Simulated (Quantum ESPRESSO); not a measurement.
# HfGe (P-6m2) in Quantum ESPRESSO: settings compared

Aim: see how the results for HfGe move with the level of theory and the settings. Levels: PBE+D3, rev-vdW-DF2. Tasks: band structure, projected density of states.

Everything below comes from runs of Quantum ESPRESSO 7.5. Logs are shortened: lines on timing, memory, paths and dates and some standing lists are left out, and cuts for length are marked.

## Step 1: Starting point

It takes space group P-6m2 (No. 187, hexagonal). Conventional cell: a = 3.934 Å, b = 3.934 Å, c = 3.510 Å, α = 90.00°, β = 90.00°, γ = 120.00°. Hf (site symmetry -6m2) has 3 Ge at 2.27 Å as nearest neighbours. Ge (site symmetry -6m2) has 3 Hf at 2.27 Å as nearest neighbours.

The cell was built by a generator and needn't be a form met in nature.

## Step 2: Band structure, PBE+D3

pw.in reads:

```
&CONTROL
  calculation = 'scf'
  prefix = 'pwscf'
  outdir = './tmp'
  pseudo_dir = './pseudo'
  tprnfor = .true.
  tstress = .true.
  disk_io = 'low'
/
&SYSTEM
  ibrav = 0
  nat = 2
  ntyp = 2
  ecutwfc = 45
  ecutrho = 360
  nbnd = 20
  input_dft = 'pbe'
  occupations = 'smearing'
  smearing = 'fd'
  degauss = 0.01469973
  vdw_corr = 'grimme-d3'
  dftd3_version = 3
/
&ELECTRONS
  conv_thr = 4d-10
  electron_maxstep = 120
  mixing_beta = 0.9
/
ATOMIC_SPECIES
Hf   178.4900 hf_pbesol_v1.uspp.F.UPF
Ge    72.6300 ge_pbesol_v1.4.uspp.F.UPF
CELL_PARAMETERS angstrom
   3.9335093900    0.0000000000    0.0000000000
  -1.9667546900    3.4065190500    0.0000000000
   0.0000000000    0.0000000000    3.5096193900
ATOMIC_POSITIONS crystal
Hf     0.0000000000    0.0000000000    0.5000000000
Ge     0.3333333300    0.6666666700    0.5000000000
K_POINTS automatic
10 10 10 0 0 0
```

bands.in reads:

```
&CONTROL
  calculation = 'bands'
  prefix = 'pwscf'
  outdir = './tmp'
  pseudo_dir = './pseudo'
  disk_io = 'low'
  verbosity = 'high'
/
&SYSTEM
  ibrav = 0
  nat = 2
  ntyp = 2
  ecutwfc = 45
  ecutrho = 360
  nbnd = 20
  input_dft = 'pbe'
  occupations = 'smearing'
  smearing = 'fd'
  degauss = 0.01469973
  vdw_corr = 'grimme-d3'
  dftd3_version = 3
/
&ELECTRONS
  conv_thr = 1d-08
  electron_maxstep = 120
  mixing_beta = 0.9
  diago_full_acc = .true.
/
ATOMIC_SPECIES
Hf   178.4900 hf_pbesol_v1.uspp.F.UPF
Ge    72.6300 ge_pbesol_v1.4.uspp.F.UPF
CELL_PARAMETERS angstrom
   3.9335093900    0.0000000000    0.0000000000
  -1.9667546900    3.4065190500    0.0000000000
   0.0000000000    0.0000000000    3.5096193900
ATOMIC_POSITIONS crystal
Hf     0.0000000000    0.0000000000    0.5000000000
Ge     0.3333333300    0.6666666700    0.5000000000
K_POINTS crystal
60
 0.0000000000  0.0000000000  0.0000000000 1
 0.0833333333  0.0000000000  0.0000000000 1
 0.1666666667  0.0000000000  0.0000000000 1
 0.2500000000  0.0000000000  0.0000000000 1
 0.3333333333  0.0000000000  0.0000000000 1
 0.4166666667  0.0000000000  0.0000000000 1
 0.5000000000  0.0000000000  0.0000000000 1
 0.4444444444  0.1111111111  0.0000000000 1
 0.3888888889  0.2222222222  0.0000000000 1
 0.3333333333  0.3333333333  0.0000000000 1
 0.2916666667  0.2916666667  0.0000000000 1
 0.2500000000  0.2500000000  0.0000000000 1
 0.2083333333  0.2083333333  0.0000000000 1
 0.1666666667  0.1666666667  0.0000000000 1
 0.1250000000  0.1250000000  0.0000000000 1
 0.0833333333  0.0833333333  0.0000000000 1
 0.0416666667  0.0416666667  0.0000000000 1
 0.0000000000  0.0000000000  0.0000000000 1
 0.0000000000  0.0000000000  0.0833333333 1
 0.0000000000  0.0000000000  0.1666666667 1
 0.0000000000  0.0000000000  0.2500000000 1
 0.0000000000  0.0000000000  0.3333333333 1
 0.0000000000  0.0000000000  0.4166666667 1
 0.0000000000  0.0000000000  0.5000000000 1
 0.0714285714  0.0000000000  0.5000000000 1
 0.1428571429  0.0000000000  0.5000000000 1
 0.2142857143  0.0000000000  0.5000000000 1
 0.2857142857  0.0000000000  0.5000000000 1
 0.3571428571  0.0000000000  0.5000000000 1
 0.4285714286  0.0000000000  0.5000000000 1
 0.5000000000  0.0000000000  0.5000000000 1
 0.4583333333  0.0833333333  0.5000000000 1
 0.4166666667  0.1666666667  0.5000000000 1
 0.3750000000  0.2500000000  0.5000000000 1
 0.3333333333  0.3333333333  0.5000000000 1
 0.2962962963  0.2962962963  0.5000000000 1
 0.2592592593  0.2592592593  0.5000000000 1
 0.2222222222  0.2222222222  0.5000000000 1
 0.1851851852  0.1851851852  0.5000000000 1
 0.1481481481  0.1481481481  0.5000000000 1
 0.1111111111  0.1111111111  0.5000000000 1
 0.0740740741  0.0740740741  0.5000000000 1
 0.0370370370  0.0370370370  0.5000000000 1
 0.0000000000  0.0000000000  0.5000000000 1
 0.5000000000  0.0000000000  0.5000000000 1
 0.5000000000  0.0000000000  0.4285714286 1
 0.5000000000  0.0000000000  0.3571428571 1
 0.5000000000  0.0000000000  0.2857142857 1
 0.5000000000  0.0000000000  0.2142857143 1
 0.5000000000  0.0000000000  0.1428571429 1
 0.5000000000  0.0000000000  0.0714285714 1
 0.5000000000  0.0000000000  0.0000000000 1
 0.3333333333  0.3333333333  0.0000000000 1
 0.3333333333  0.3333333333  0.0714285714 1
 0.3333333333  0.3333333333  0.1428571429 1
 0.3333333333  0.3333333333  0.2142857143 1
 0.3333333333  0.3333333333  0.2857142857 1
 0.3333333333  0.3333333333  0.3571428571 1
 0.3333333333  0.3333333333  0.4285714286 1
 0.3333333333  0.3333333333  0.5000000000 1
```

Potentials or basis: GBRV 1.5 PBEsol.

The run is started by

```bash
OMP_NUM_THREADS=1 pw.x -in pw.in > pw.out
OMP_NUM_THREADS=1 pw.x -in bands.in > bands.out
```

pw.out:

```text
This program is part of the open-source Quantum ESPRESSO suite
     for quantum simulation of materials; please cite
         "P. Giannozzi et al., J. Phys.:Condens. Matter 21 395502 (2009);
         "P. Giannozzi et al., J. Phys.:Condens. Matter 29 465901 (2017);
         "P. Giannozzi et al., J. Chem. Phys. 152 154105 (2020);
     in publications or presentations arising from this work. More details at

     IMPORTANT: XC functional enforced from input :
     Exchange-correlation= PBE
                           (   1   4   3   4   0   0   0)
     Any further DFT definition will be discarded
     Please, verify this is what you really want

     Message from routine setup:
     using ibrav=0 with symmetry is DISCOURAGED, use correct ibrav instead

     G-vector sticks info
     --------------------
     sticks:   dense  smooth     PW     G-vecs:    dense   smooth      PW
     Sum        1369     673    211                36617    12917    2169

     Using Slab Decomposition

     bravais-lattice index     =            0
     lattice parameter (alat)  =       7.4333  a.u.
     unit-cell volume          =     317.3567 (a.u.)^3
     number of atoms/cell      =            2
     number of atomic types    =            2
     number of electrons       =        26.00
     number of Kohn-Sham states=           20
     kinetic-energy cutoff     =      45.0000  Ry
     charge density cutoff     =     360.0000  Ry
     scf convergence threshold =      4.0E-10
     mixing beta               =       0.9000
     number of iterations used =            8  plain     mixing
     Exchange-correlation= PBE
                           (   1   4   3   4   0   0   0)

     celldm(1)=   7.433255  celldm(2)=   0.000000  celldm(3)=   0.000000
     celldm(4)=   0.000000  celldm(5)=   0.000000  celldm(6)=   0.000000

     crystal axes: (cart. coord. in units of alat)
               a(1) = (   1.000000   0.000000   0.000000 )
               a(2) = (  -0.500000   0.866025   0.000000 )
               a(3) = (   0.000000   0.000000   0.892236 )

     reciprocal axes: (cart. coord. in units 2 pi/alat)
               b(1) = (  1.000000  0.577350 -0.000000 )
               b(2) = (  0.000000  1.154701  0.000000 )
               b(3) = (  0.000000 -0.000000  1.120779 )

     PseudoPot. # 1 for Hf read from file:
     hf_pbesol_v1.uspp.F.UPF
     Pseudo is Ultrasoft + core correction, Zval = 12.0
     Generated by new atomic code, or converted to UPF format
     Using radial grid of  921 points,  8 beta functions with:
                l(1) =   0
                l(2) =   0
                l(3) =   0
                l(4) =   1
                l(5) =   1
                l(6) =   2
                l(7) =   2
                l(8) =   3
     Q(r) pseudized with  6 coefficients,  rinner =    1.200   1.200   1.200
                                                       1.200   1.200   1.200
                                                       1.200

     PseudoPot. # 2 for Ge read from file:
     ge_pbesol_v1.4.uspp.F.UPF
     Pseudo is Ultrasoft + core correction, Zval = 14.0
     Generated by new atomic code, or converted to UPF format
     Using radial grid of  873 points,  6 beta functions with:
                l(1) =   0
                l(2) =   0
                l(3) =   1
                l(4) =   1
                l(5) =   2
                l(6) =   2
     Q(r) pseudized with  8 coefficients,  rinner =    1.400   1.400   1.400
                                                       1.400   1.400

     atomic species   valence    mass     pseudopotential
     Hf               12.00   178.49000     Hf( 1.00)
     Ge               14.00    72.63000     Ge( 1.00)

     12 Sym. Ops. (no inversion) found

   Cartesian axes

     site n.     atom                  positions (alat units)
         1        Hf     tau(   1) = (   0.0000000   0.0000000   0.4461181  )
         2        Ge     tau(   2) = (  -0.0000000   0.5773503   0.4461181  )

     --------------------------------------------
[... 52 lines left out ...]

     total energy              =    -370.67485426 Ry
     estimated scf accuracy    <       3.74920408 Ry

     iteration #  2     ecut=    45.00 Ry     beta= 0.90
     Davidson diagonalization with overlap
     ethr =  1.00E-02,  avg # of iterations =  2.0
[... 69 lines left out ...]
     iteration # 10     ecut=    45.00 Ry     beta= 0.90
     Davidson diagonalization with overlap
     ethr =  1.19E-11,  avg # of iterations =  2.0

     negative rho (up, down):  1.103E-01 0.000E+00

     End of self-consistent calculation

          k = 0.0000 0.0000 0.0000 (  1629 PWs)   bands (ev):

   -51.4609 -20.3788 -20.3788 -20.1492 -13.6878 -13.6630 -13.6630 -13.6090
   -13.6090   0.1886   7.7880   7.7880   9.0229  12.8344  13.4757  13.4757
    15.3949  18.1046  18.1046  19.9808

          k = 0.0000 0.0000 0.1121 (  1622 PWs)   bands (ev):

   -51.4604 -20.3775 -20.3775 -20.1636 -13.6860 -13.6636 -13.6636 -13.6089
   -13.6089   0.2728   7.8239   7.8239   8.9752  12.6509  13.2436  13.2436
    15.4957  18.4299  18.4299  20.6543
[... 163 lines left out ...]
          k = 0.0000 0.4619-0.5604 (  1626 PWs)   bands (ev):

   -51.4533 -20.4277 -20.3534 -20.2951 -13.7523 -13.6838 -13.6712 -13.6565
   -13.6163   2.7712   6.9915   7.8101  10.4043  11.1758  11.6867  13.0274
    15.3529  15.6583  16.1794  19.5355

          k = 0.0000-0.5774 0.0000 (  1614 PWs)   bands (ev):

   -51.4578 -20.4505 -20.3660 -20.1475 -13.7626 -13.6922 -13.6648 -13.6492
   -13.6363   1.9761   6.5621   9.5363  10.2839  10.5269  11.8486  13.1604
    13.7457  17.1861  18.2199  19.6440

          k = 0.0000-0.5774 0.1121 (  1614 PWs)   bands (ev):

   -51.4573 -20.4489 -20.3647 -20.1617 -13.7626 -13.6922 -13.6654 -13.6498
   -13.6344   2.0474   6.6559   9.5721  10.2808  10.3143  11.9207  12.8422
    13.9606  16.5254  18.6716  20.0920

          k = 0.0000-0.5774 0.2242 (  1622 PWs)   bands (ev):

   -51.4561 -20.4449 -20.3612 -20.1989 -13.7624 -13.6921 -13.6671 -13.6513
   -13.6294   2.2490   6.9000   9.0738  10.4017  10.4337  12.0459  12.3050
    14.2453  15.5279  19.0231  20.7184

          k = 0.0000-0.5774 0.3362 (  1624 PWs)   bands (ev):

   -51.4546 -20.4398 -20.3569 -20.2444 -13.7621 -13.6919 -13.6691 -13.6531
   -13.6231   2.5383   7.1700   8.2797  10.5374  11.0543  11.7817  12.1753
    14.4729  14.8140  18.6481  20.1293

          k = 0.0000-0.5774 0.4483 (  1618 PWs)   bands (ev):

   -51.4534 -20.4357 -20.3534 -20.2809 -13.7619 -13.6917 -13.6708 -13.6545
   -13.6181   2.8218   7.1491   7.9086  10.7122  11.3548  11.5133  12.3036
    14.6256  14.8740  17.4952  19.4973

          k = 0.0000-0.5774-0.5604 (  1616 PWs)   bands (ev):

   -51.4530 -20.4341 -20.3521 -20.2947 -13.7619 -13.6917 -13.6714 -13.6551
   -13.6161   2.9479   6.9872   7.9249  10.8584  11.1221  11.6083  12.3568
    14.6806  15.6506  16.2943  19.2977

          k = 0.1000 0.1732 0.0000 (  1618 PWs)   bands (ev):

   -51.4600 -20.3976 -20.3759 -20.1487 -13.7014 -13.6636 -13.6592 -13.6323
   -13.6223   0.6014   7.2996   8.2439   9.2472  11.6574  13.3677  15.0616
    15.5738  16.4437  17.2360  20.1185
[... 277 lines left out ...]
          k = 0.3000 0.5196-0.5604 (  1634 PWs)   bands (ev):

   -51.4526 -20.4215 -20.3706 -20.2943 -13.7511 -13.7298 -13.6735 -13.6517
   -13.6097   3.2244   7.1472   8.3271   9.8187  10.1257  11.9569  13.0863
    15.1064  15.6256  16.0402  18.9635

     the Fermi energy is    10.3387 ev

!    total energy              =    -372.64756254 Ry
     estimated scf accuracy    <          1.4E-10 Ry
     smearing contrib. (-TS)   =      -0.01606529 Ry
     internal energy E=F+TS    =    -372.63149725 Ry

     The total energy is F=E-TS. E is the sum of the following terms:
     one-electron contribution =    -182.31868261 Ry
     hartree contribution      =     107.97812904 Ry
     xc contribution           =    -134.36773061 Ry
     ewald contribution        =    -163.87990006 Ry
     DFT-D3 Dispersion         =      -0.04331301 Ry

     convergence has been achieved in  10 iterations

     negative rho (up, down):  1.103E-01 0.000E+00

     Forces acting on atoms (cartesian axes, Ry/au):

     atom    1 type  1   force =     0.00000000    0.00000000    0.00000000
     atom    2 type  2   force =     0.00000000    0.00000000    0.00000000

     Total force =     0.000000     Total SCF correction =     0.000000

     Computing stress (Cartesian axis) and pressure

     negative rho (up, down):  1.103E-01 0.000E+00
          total   stress  (Ry/bohr**3)                   (kbar)     P=      365.03
   0.00398826  -0.00000000  -0.00000000          586.69       -0.00       -0.00
  -0.00000000   0.00398826   0.00000000           -0.00      586.69        0.00
   0.00000000  -0.00000000  -0.00053226            0.00       -0.00      -78.30

=------------------------------------------------------------------------------=
   JOB DONE.
=------------------------------------------------------------------------------=
```

Wall time 57 s (1 thread of Intel Xeon Platinum 8375C at 2.90GHz (Ice Lake), shared host); peak memory 0.33 GiB.

Results:

```yaml
Free_energy: -5070.1284 eV
Pressure: 36.5 GPa
Band_gap_on_the_k_mesh: none (metal or under the smearing width)
```

Stress tensor (GPa, compression positive):
```
58.67  0.00  0.00
 0.00 58.67  0.00
 0.00  0.00 -7.83
```

Levels at the corners of the path, in eV from the Fermi level:
| point | band 10 | band 11 | band 12 | band 13 | band 14 | band 15 | band 16 | band 17 |
| --- | --- | --- | --- | --- | --- | --- | --- | --- |
| Γ | -10.15 | -2.55 | -2.55 | -1.32 | 2.50 | 3.14 | 3.14 | 5.06 |
| M | -8.36 | -3.78 | -0.80 | -0.05 | 0.19 | 1.51 | 2.82 | 3.41 |
| K | -8.05 | -3.14 | -1.92 | -0.26 | 0.25 | 1.36 | 2.22 | 3.61 |
| Γ | -10.15 | -2.55 | -2.55 | -1.32 | 2.50 | 3.14 | 3.14 | 5.06 |
| A | -9.07 | -3.22 | -2.14 | -2.14 | 1.43 | 1.43 | 4.97 | 6.74 |
| L | -7.39 | -3.35 | -2.41 | 0.52 | 0.78 | 1.27 | 2.02 | 4.34 |
| H | -7.07 | -3.17 | -1.87 | -0.59 | -0.45 | 1.70 | 2.82 | 4.67 |
| A | -9.07 | -3.22 | -2.14 | -2.14 | 1.43 | 1.43 | 4.97 | 6.74 |
| L | -7.39 | -3.35 | -2.41 | 0.52 | 0.78 | 1.27 | 2.02 | 4.34 |
| M | -8.36 | -3.78 | -0.80 | -0.05 | 0.19 | 1.51 | 2.82 | 3.41 |
| K | -8.05 | -3.14 | -1.92 | -0.26 | 0.25 | 1.36 | 2.22 | 3.61 |
| H | -7.07 | -3.17 | -1.87 | -0.59 | -0.45 | 1.70 | 2.82 | 4.67 |

Caveat: the potentials were made for another functional, which shifts forces and pressure; the pressure on the cell as given is tens of GPa; spin-orbit coupling is left out, which moves the levels of the heavy elements; pairwise dispersion overbinds metals, which lowers pressure and volume.

## Step 3: Projected density of states, rev-vdW-DF2

Changes to pw.in since step 2:

```diff
@@ -13,11 +13,9 @@
   ntyp = 2
-  ecutwfc = 45
-  ecutrho = 360
+  ecutwfc = 36
+  ecutrho = 216
   nbnd = 20
-  input_dft = 'pbe'
+  input_dft = 'vdw-df2-b86r'
   occupations = 'smearing'
   smearing = 'fd'
-  degauss = 0.01469973
-  vdw_corr = 'grimme-d3'
-  dftd3_version = 3
+  degauss = 0.00367493
 /
@@ -26,7 +24,7 @@
   electron_maxstep = 120
-  mixing_beta = 0.9
+  mixing_beta = 0.5
 /
 ATOMIC_SPECIES
-Hf   178.4900 hf_pbesol_v1.uspp.F.UPF
-Ge    72.6300 ge_pbesol_v1.4.uspp.F.UPF
+Hf   178.4900 Hf.LDA_PW-JTH.UPF
+Ge    72.6300 Ge.LDA_PW-JTH.UPF
 CELL_PARAMETERS angstrom
@@ -39,2 +37,2 @@
 K_POINTS automatic
-10 10 10 0 0 0
+8 8 8 0 0 0
```

nscf.in reads:

```
&CONTROL
  calculation = 'nscf'
  prefix = 'pwscf'
  outdir = './tmp'
  pseudo_dir = './pseudo'
  disk_io = 'low'
/
&SYSTEM
  ibrav = 0
  nat = 2
  ntyp = 2
  ecutwfc = 36
  ecutrho = 216
  nbnd = 20
  input_dft = 'vdw-df2-b86r'
  occupations = 'tetrahedra_opt'
/
&ELECTRONS
  conv_thr = 1d-08
  electron_maxstep = 120
  mixing_beta = 0.5
/
ATOMIC_SPECIES
Hf   178.4900 Hf.LDA_PW-JTH.UPF
Ge    72.6300 Ge.LDA_PW-JTH.UPF
CELL_PARAMETERS angstrom
   3.9335093900    0.0000000000    0.0000000000
  -1.9667546900    3.4065190500    0.0000000000
   0.0000000000    0.0000000000    3.5096193900
ATOMIC_POSITIONS crystal
Hf     0.0000000000    0.0000000000    0.5000000000
Ge     0.3333333300    0.6666666700    0.5000000000
K_POINTS automatic
12 12 12 0 0 0
```

projwfc.in reads:

```
&PROJWFC
  prefix = 'pwscf'
  outdir = './tmp'
  filpdos = 'p'
  Emin = -4
  Emax = 21
  DeltaE = 0.05
/
```

Potentials or basis: JTH 2.0 LDA.

The run is started by

```bash
OMP_NUM_THREADS=1 pw.x -in pw.in > pw.out
OMP_NUM_THREADS=1 pw.x -in nscf.in > nscf.out
OMP_NUM_THREADS=1 projwfc.x -in projwfc.in > projwfc.out
```

Run time: 4.7 min. Hardware: 1 thread of Intel Xeon Platinum 8375C at 2.90GHz (Ice Lake), shared host; peak memory 0.13 GiB.

The run converged. Its results:

```yaml
Free_energy: -13691.3228 eV
Band_gap_on_the_k_mesh: none (metal or under the smearing width)
```

Levels at points of the mesh, in eV from the Fermi level:
| k point | band 10 | band 11 | band 12 | band 13 | band 14 | band 15 | band 16 | band 17 |
| --- | --- | --- | --- | --- | --- | --- | --- | --- |
| (0.00, 0.00, 0.00) | -10.14 | -2.53 | -2.53 | -1.35 | 2.47 | 3.10 | 3.10 | 5.12 |
| (0.00, 0.00, -0.50) | -9.07 | -3.18 | -2.12 | -2.12 | 1.42 | 1.42 | 4.88 | 6.77 |
| (0.00, -0.50, 0.00) | -8.38 | -3.74 | -0.84 | -0.01 | 0.16 | 1.57 | 2.80 | 3.44 |
| (0.00, -0.50, -0.50) | -7.42 | -3.34 | -2.38 | 0.56 | 0.79 | 1.33 | 2.08 | 4.37 |

States per cell in windows of 1 eV (zero at the Fermi level; states under -8 eV left out):
| from (eV) | total | Hf#1 d wfc5 | Ge#2 p wfc3 | Hf#1 d wfc6 | Hf#1 p wfc4 | Hf#1 s wfc2 | Ge#2 s wfc1 |
| --- | --- | --- | --- | --- | --- | --- | --- |
| -8.0 | 0.54 | 0.12 | 0.01 | 0.03 | 0.08 | 0.02 | 0.27 |
| -7.0 | 0.00 | 0.00 | 0.00 | 0.00 | 0.00 | 0.00 | 0.00 |
| -6.0 | 0.00 | 0.00 | 0.00 | 0.00 | 0.00 | 0.00 | 0.00 |
| -5.0 | 0.00 | 0.00 | 0.00 | 0.00 | 0.00 | 0.00 | 0.00 |
| -4.0 | 1.59 | 0.47 | 0.66 | 0.11 | 0.16 | 0.11 | 0.02 |
| -3.0 | 1.58 | 0.64 | 0.66 | 0.06 | 0.08 | 0.06 | 0.03 |
| -2.0 | 1.39 | 0.70 | 0.46 | 0.07 | 0.09 | 0.04 | 0.02 |
| -1.0 | 1.58 | 0.83 | 0.48 | 0.10 | 0.08 | 0.04 | 0.01 |
| 0.0 | 1.54 | 1.03 | 0.28 | 0.07 | 0.10 | 0.04 | 0.00 |
| 1.0 | 2.28 | 1.66 | 0.14 | 0.15 | 0.24 | 0.05 | 0.00 |
| 2.0 | 1.21 | 0.83 | 0.05 | 0.15 | 0.12 | 0.03 | 0.00 |
| 3.0 | 0.69 | 0.32 | 0.11 | 0.15 | 0.07 | 0.02 | 0.00 |
| 4.0 | 1.61 | 0.73 | 0.30 | 0.32 | 0.11 | 0.06 | 0.01 |
| 5.0 | 1.46 | 0.50 | 0.33 | 0.33 | 0.14 | 0.06 | 0.03 |
| 6.0 | 1.19 | 0.28 | 0.27 | 0.30 | 0.18 | 0.04 | 0.05 |
| 7.0 | 0.90 | 0.15 | 0.19 | 0.24 | 0.18 | 0.03 | 0.04 |

Caveat: the potentials were made for another functional, which shifts forces and pressure; the cutoff is too short for stress, so the log's stress isn't used; the cutoff is low for these files, which shifts pressure and relaxed volume; the cutoff lies well under what these potentials need, so the values aren't converged. The run has no spin-orbit coupling, so splittings on Hf are missing.
